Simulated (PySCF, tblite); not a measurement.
# C₅H₁₄SeSi: geometry, infrared bands and NMR shifts

Wanted: the infrared bands and NMR shifts of C₅H₁₄SeSi (`CC(C)(C)[C@H]([SiH3])[SeH]`), by calculation.

Computed with tblite 0.8.0 and PySCF 2.14.0, with density-fitted response routines of our own, on a single molecule in the gas phase. Atoms are numbered from 0 throughout.

## 1. The molecule as given

21 atoms, charge 0, multiplicity 1; geometry from: force field or distance geometry start.

Bonds of the start (Å): C0–C1 1.55, C1–C2 1.53, C1–C3 1.55, C1–C4 1.57, C4–Si5 1.88, C4–Se6 1.98, C0–H7 1.10, C0–H8 1.11, C0–H9 1.13, C2–H10 1.12, C2–H11 1.11, C2–H12 1.11, C3–H13 1.11, C3–H14 1.10, C3–H15 1.12, C4–H16 1.11, Si5–H17 1.47, Si5–H18 1.47, Si5–H19 1.47, Se6–H20 1.54.

## 2. Relaxing the molecule with GFN2-xTB

Job settings and geometry (Å):

```
{"job": {"kind": "relax", "xc": "GFN2-xTB", "basis": "xTB"}, "charge": 0, "multiplicity": 1}
C     -1.046500    -0.864500     1.123900
C     -0.597600     0.059600    -0.041900
C     -1.731600     0.110200    -1.062800
C     -0.360000     1.484800     0.516200
C      0.691800    -0.534800    -0.705800
Si     2.170300    -0.806200     0.426400
Se     1.311900     0.514200    -2.260200
H     -1.154700    -1.906700     0.780000
H     -0.331600    -0.842700     1.971300
H     -2.041900    -0.530000     1.528800
H     -2.687400     0.457200    -0.592000
H     -1.512500     0.818200    -1.887600
H     -1.928600    -0.888600    -1.497000
H     -1.277900     1.856700     1.011400
H     -0.098400     2.197400    -0.282500
H      0.446700     1.486500     1.296200
H      0.443600    -1.536600    -1.108200
H      2.624200     0.460700     1.012200
H      3.281300    -1.367000    -0.351500
H      1.847800    -1.761500     1.499500
H      1.942200     1.610000    -1.376700
```

Command:

```
> OMP_NUM_THREADS=1 python probes_run.py task.json out
```

One launch serves the whole session: the jobs run in the order shown.

What it wrote:

```text
step      E/eV     max force
  0    -618.74520    1.112
  1    -618.86645    0.806
  2    -618.93062    0.434
  3    -618.94345    0.312
  4    -618.95369    0.250
  5    -618.95922    0.187
  6    -618.96513    0.142
  7    -618.96707    0.093
  8    -618.96803    0.085
  9    -618.96871    0.074
 10    -618.96955    0.091
 11    -618.97034    0.076
 12    -618.97098    0.050
 13    -618.97143    0.058
 14    -618.97183    0.052
 15    -618.97224    0.058
 16    -618.97265    0.044
 17    -618.97301    0.038
 18    -618.97330    0.036
 19    -618.97350    0.032
 20    -618.97363    0.021
 21    -618.97375    0.023
 22    -618.97387    0.033
 23    -618.97400    0.037
 24    -618.97413    0.027
 25    -618.97426    0.024
 26    -618.97440    0.042
 27    -618.97458    0.051
 28    -618.97475    0.045
 29    -618.97487    0.024
 30    -618.97494    0.020
 31    -618.97500    0.021
 32    -618.97506    0.027
 33    -618.97513    0.025
 34    -618.97520    0.021
 35    -618.97525    0.017
 36    -618.97530    0.017
 37    -618.97535    0.017
 38    -618.97540    0.020
 39    -618.97545    0.016
 40    -618.97550    0.014
 41    -618.97554    0.018
 42    -618.97560    0.025
 43    -618.97566    0.023
 44    -618.97572    0.018
 45    -618.97577    0.016
 46    -618.97581    0.016
 47    -618.97585    0.015
 48    -618.97588    0.013
 49    -618.97590    0.012
 50    -618.97592    0.012
 51    -618.97594    0.010
 52    -618.97596    0.009
```

The steps of the relaxation: (not every step is listed)

| step | energy from step 0 (eV) | largest force (eV/Å) |
| --- | --- | --- |
| 0 | 0.0000 | 1.1125 |
| 1 | -0.1213 | 0.8057 |
| 2 | -0.1854 | 0.4340 |
| 3 | -0.1983 | 0.3122 |
| 4 | -0.2085 | 0.2499 |
| 5 | -0.2140 | 0.1874 |
| 6 | -0.2199 | 0.1423 |
| 7 | -0.2219 | 0.0929 |
| 8 | -0.2228 | 0.0845 |
| 11 | -0.2251 | 0.0763 |
| 14 | -0.2266 | 0.0519 |
| 17 | -0.2278 | 0.0375 |
| 20 | -0.2284 | 0.0214 |
| 23 | -0.2288 | 0.0367 |
| 26 | -0.2292 | 0.0425 |
| 29 | -0.2297 | 0.0244 |
| 32 | -0.2299 | 0.0269 |
| 35 | -0.2301 | 0.0169 |
| 38 | -0.2302 | 0.0199 |
| 41 | -0.2303 | 0.0179 |
| 44 | -0.2305 | 0.0181 |
| 47 | -0.2307 | 0.0149 |
| 48 | -0.2307 | 0.0127 |
| 49 | -0.2307 | 0.0121 |
| 50 | -0.2307 | 0.0115 |
| 51 | -0.2307 | 0.0102 |
| 52 | -0.2308 | 0.0093 |

Distances of close pairs at the start and the end, largest changes first:

| bond | before (Å) | after (Å) | change (Å) |
| --- | --- | --- | --- |
| Se6–H20 | 1.542 | 1.449 | -0.093 |
| C0–H9 | 1.125 | 1.088 | -0.037 |
| C4–Si5 | 1.882 | 1.917 | +0.035 |
| C3–H15 | 1.122 | 1.088 | -0.034 |
| C2–H10 | 1.121 | 1.088 | -0.033 |
| C1–C4 | 1.567 | 1.535 | -0.032 |
| C0–H8 | 1.109 | 1.087 | -0.022 |
| C1–C3 | 1.549 | 1.527 | -0.022 |

The end geometry stands in the next job.

## 3. Vibrational analysis with GFN2-xTB

Job settings and geometry (Å):

```
{"job": {"kind": "ir", "xc": "GFN2-xTB", "basis": "xTB"}, "charge": 0, "multiplicity": 1}
C     -1.045911    -0.860675     1.124913
C     -0.618129     0.065765    -0.018153
C     -1.740049     0.104398    -1.059478
C     -0.395713     1.472053     0.534287
C      0.661608    -0.499029    -0.650612
Si     2.199243    -0.820116     0.448829
Se     1.316928     0.567864    -2.200111
H     -1.112984    -1.892115     0.784744
H     -0.339917    -0.812517     1.950108
H     -2.023427    -0.559635     1.495820
H     -2.647395     0.520423    -0.627732
H     -1.453210     0.724821    -1.907349
H     -1.959991    -0.897167    -1.424788
H     -1.311287     1.846495     0.986553
H     -0.111076     2.154427    -0.265629
H      0.385509     1.471430     1.291258
H      0.405147    -1.446916    -1.139545
H      2.665608     0.451330     1.007995
H      3.230617    -1.391008    -0.413863
H      1.876202    -1.767251     1.516052
H      2.009307     1.584367    -1.433772
```

What it wrote:

```text
mode    cm-1     km/mol
  1      34.1      0.23
  2     112.5      0.36
  3     161.0      4.88
  4     167.2      0.20
  5     200.0      2.92
  6     203.3      0.20
  7     231.1      3.78
  8     242.6      1.22
  9     266.2      3.36
 10     292.9      1.43
 11     325.0      2.62
 12     376.3      0.90
 13     416.9      4.01
 14     454.6      5.20
 15     506.8     21.63
 16     564.2     40.81
 17     605.8     29.57
 18     718.1     23.19
 19     750.9     24.18
 20     764.1    210.03
 21     788.2    188.13
 22     805.9    341.63
 23     827.2     18.88
 24     956.0      2.13
 25     960.3      1.76
 26     963.9      0.03
 27     970.9      3.72
 28    1028.3      1.64
 29    1036.0      0.76
 30    1112.1     10.04
 31    1171.1     13.77
 32    1233.8      4.14
 33    1249.6     32.44
 34    1296.8      3.93
 35    1403.0     10.75
 36    1405.8      6.01
 37    1427.7      7.24
 38    1485.6      2.63
 39    1489.0      0.68
 40    1490.3      0.54
 41    1504.8      4.16
 42    1505.9      2.80
 43    1509.0      7.07
 44    2020.3    399.00
 45    2246.1    241.92
 46    2266.2    366.86
 47    2291.7    218.83
 48    2894.4     33.49
 49    3010.1      4.57
 50    3014.9     61.43
 51    3021.3      9.09
 52    3025.1     35.55
 53    3028.4     16.31
 54    3028.7     21.03
 55    3034.1     42.30
 56    3037.0     75.31
 57    3040.3     37.66
```

Which atoms move in the most intense modes:

| cm⁻¹ | km/mol | atoms |
| --- | --- | --- |
| 764 | 210.0 | H17 52 %, H19 41 % |
| 788 | 188.1 | H18 46 %, H17 40 % |
| 806 | 341.6 | H19 45 %, H18 42 % |
| 2020 | 399.0 | H20 99 % |
| 2246 | 241.9 | H17 96 % |
| 2266 | 366.9 | H19 95 % |
| 2292 | 218.8 | H18 96 % |
| 3037 | 75.3 | H13 43 %, H10 27 %, H8 17 % |

## 4. Shielding tensors: PBE0/pcSseg-1

The job, as its differences from that of step 3:

```diff
@@ -1,2 +1,2 @@
-{"job": {"kind": "ir", "xc": "GFN2-xTB", "basis": "xTB"}, "charge": 0, "multiplicity": 1}
+{"job": {"kind": "nmr", "xc": "PBE0", "basis": "pcSseg-1"}, "charge": 0, "multiplicity": 1}
 C     -1.045911    -0.860675     1.124913
```

With the program's defaults for keys left out, this is: GIAO PBE0/pcSseg-1 NMR shielding, non-relativistic, gas phase.

What it wrote:

```text
coarse grid: 74256 points
cycle   1  E = -2888.9971438793  dE = -5.902e-01  |g| = 7.674e-01  |ddm| = 4.033e+00
cycle   2  E = -2888.9889561748  dE =  8.188e-03  |g| = 5.906e-01  |ddm| = 8.491e-01
cycle   3  E = -2889.0455758597  dE = -5.662e-02  |g| = 1.673e-01  |ddm| = 6.455e-01
cycle   4  E = -2889.0523535328  dE = -6.778e-03  |g| = 5.594e-02  |ddm| = 2.505e-01
cycle   5  E = -2889.0531415173  dE = -7.880e-04  |g| = 1.159e-02  |ddm| = 6.471e-02
cycle   6  E = -2889.0531712686  dE = -2.975e-05  |g| = 2.031e-03  |ddm| = 1.177e-02
cycle   7  E = -2889.0531720514  dE = -7.828e-07  |g| = 8.735e-04  |ddm| = 2.617e-03
final grid: 156248 points
cycle   8  E = -2889.0532109078  dE = -9.750e-08  |g| = 1.134e-03  |ddm| = 4.215e-03
cycle   9  E = -2889.0532106021  dE =  3.058e-07  |g| = 1.581e-03  |ddm| = 2.438e-03
cycle  10  E = -2889.0532112264  dE = -6.243e-07  |g| = 1.639e-04  |ddm| = 1.489e-03
cycle  11  E = -2889.0532112325  dE = -6.172e-09  |g| = 2.235e-05  |ddm| = 1.763e-04
cycle  12  E = -2889.0532112327  dE = -1.201e-10  |g| = 6.717e-06  |ddm| = 3.714e-05
converged SCF energy = -2889.0532112327

GIAO shielding tensors (ppm)
atom      isotropic    diamagn.    paramagn.     s11        s22        s33       span
  0 C      153.308     248.448     -95.140    137.111    140.480    182.334     45.223
  1 C      152.192     242.817     -90.625    145.432    149.035    162.109     16.678
  2 C      154.401     247.531     -93.130    131.480    146.060    185.662     54.182
  3 C      159.966     248.589     -88.623    145.676    149.717    184.506     38.830
  4 C      146.449     250.890    -104.441    114.939    148.501    175.906     60.967
  5 Si     417.492     879.983    -462.491    386.227    391.616    474.633     88.406
  6 Se    1792.218    2998.966   -1206.748   1512.606   1614.762   2249.285    736.679
  7 H       30.759      31.914      -1.156     27.124     28.140     37.012      9.887
  8 H       30.485      32.132      -1.648     25.885     29.289     36.280     10.395
  9 H       30.402      31.592      -1.190     26.089     27.850     37.266     11.177
 10 H       30.946      31.263      -0.316     26.774     28.166     37.898     11.124
 11 H       29.137      30.970      -1.834     22.977     31.307     33.126     10.150
 12 H       31.056      31.438      -0.382     27.614     27.882     37.672     10.057
 13 H       30.949      31.851      -0.902     26.888     28.243     37.715     10.826
 14 H       30.070      32.278      -2.208     24.650     31.568     33.991      9.341
 15 H       30.863      32.484      -1.621     26.315     29.537     36.737     10.422
 16 H       29.957      33.072      -3.116     24.881     29.429     35.560     10.680
 17 H       27.788      29.962      -2.175     24.526     26.364     32.472      7.946
 18 H       27.527      29.164      -1.637     23.046     26.289     33.245     10.199
 19 H       27.170      29.512      -2.342     22.036     25.901     33.573     11.538
 20 H       29.926      31.428      -1.502     21.223     27.114     41.441     20.218
```

Run time: 93 s. Hardware: 1 thread of Arm Neoverse N1, shared host; peak memory 0.94 GiB.

The references, computed at this level on geometries of the same kind, shield at (ppm): 1H TMS 31.72, 13C TMS 186.9, 29Si TMS 349.2, 77Se Me2Se 1758. Their shielding less the atom's gives the shift. The references are single molecules in the gas phase. Atoms listed in one row are averaged.

| atoms | environment | σ (ppm) | δ (ppm) |
| --- | --- | --- | --- |
| C4 | sp3 CH bonded to Se and Si | 146.4 | 40.5 |
| C1 | quaternary sp3 carbon | 152.2 | 34.7 |
| C0, C2, C3 | methyl carbon | 155.9 | 31.0 |
| H17, H18, H19 | hydrogen on a silicon bonded to C | 27.49 | 4.22 |
| H20 | hydrogen on a selenium bonded to C | 29.93 | 1.79 |
| H16 | hydrogen on an sp3 CH bonded to Se and Si | 29.96 | 1.76 |
| H7, H8, H9, H10, H11 and 4 more | hydrogen on a methyl carbon | 30.52 | 1.20 |
| Si5 | silicon bonded to C, 3 H | 417.5 | -68.3 |
| Se6 | selenium bonded to C, H | 1792 | -34 |

Charges from the same density, by scheme (e):

| atoms | Mulliken | IAO | Hirshfeld | ESP fit |
| --- | --- | --- | --- | --- |
| C0, C2, C3 | -0.14 | -0.42 | -0.12 | -0.46 |
| C1 | -0.55 | 0.06 | 0.02 | 0.58 |
| C4 | -0.51 | -0.46 | -0.11 | -0.56 |
| Si5 | 0.51 | 0.58 | 0.29 | 0.29 |
| Se6 | -0.11 | -0.01 | 0.03 | -0.19 |

Mayer bond orders: C0–C1 1.01, C1–C2 1.01, C1–C3 1.00, C1–C4 0.93, C4–Si5 0.85, C4–Se6 1.05.

## 5. What came out

| quantity | value |
| --- | --- |
| strongest single infrared mode (GFN2-xTB) | 2020 cm⁻¹, 399 km/mol |
| zero-point energy (GFN2-xTB) | 105.8 kcal/mol |
| 13C shifts against TMS (PBE0/pcSseg-1, means over atoms taken as alike) | 40.5, 34.7, 31.0 ppm |
| 1H shifts against TMS (PBE0/pcSseg-1, means over atoms taken as alike) | 4.22, 1.79, 1.76, 1.20 ppm |
| 29Si shifts against TMS (PBE0/pcSseg-1) | -68.3 ppm |
| 77Se shifts against Me2Se (PBE0/pcSseg-1) | -34 ppm |

In words: Over 52 steps the energy fell by 0.231 eV; of the close pairs, Se6–H20 changed most, 1.542 to 1.449 Å. All 57 modes are real, so the xTB geometry is a minimum. The strongest single mode, at 2020 cm⁻¹, moves mainly H20. Unscaled tight-binding wavenumbers are off by several per cent, some by more. Its intensities can rank the bands wrongly. At PBE0/pcSseg-1: The largest span, 737 ppm, is at Se6, where the paramagnetic term is -1207 ppm. Spin-orbit coupling is left out, which matters for shieldings and couplings at and beside the heavy atoms.
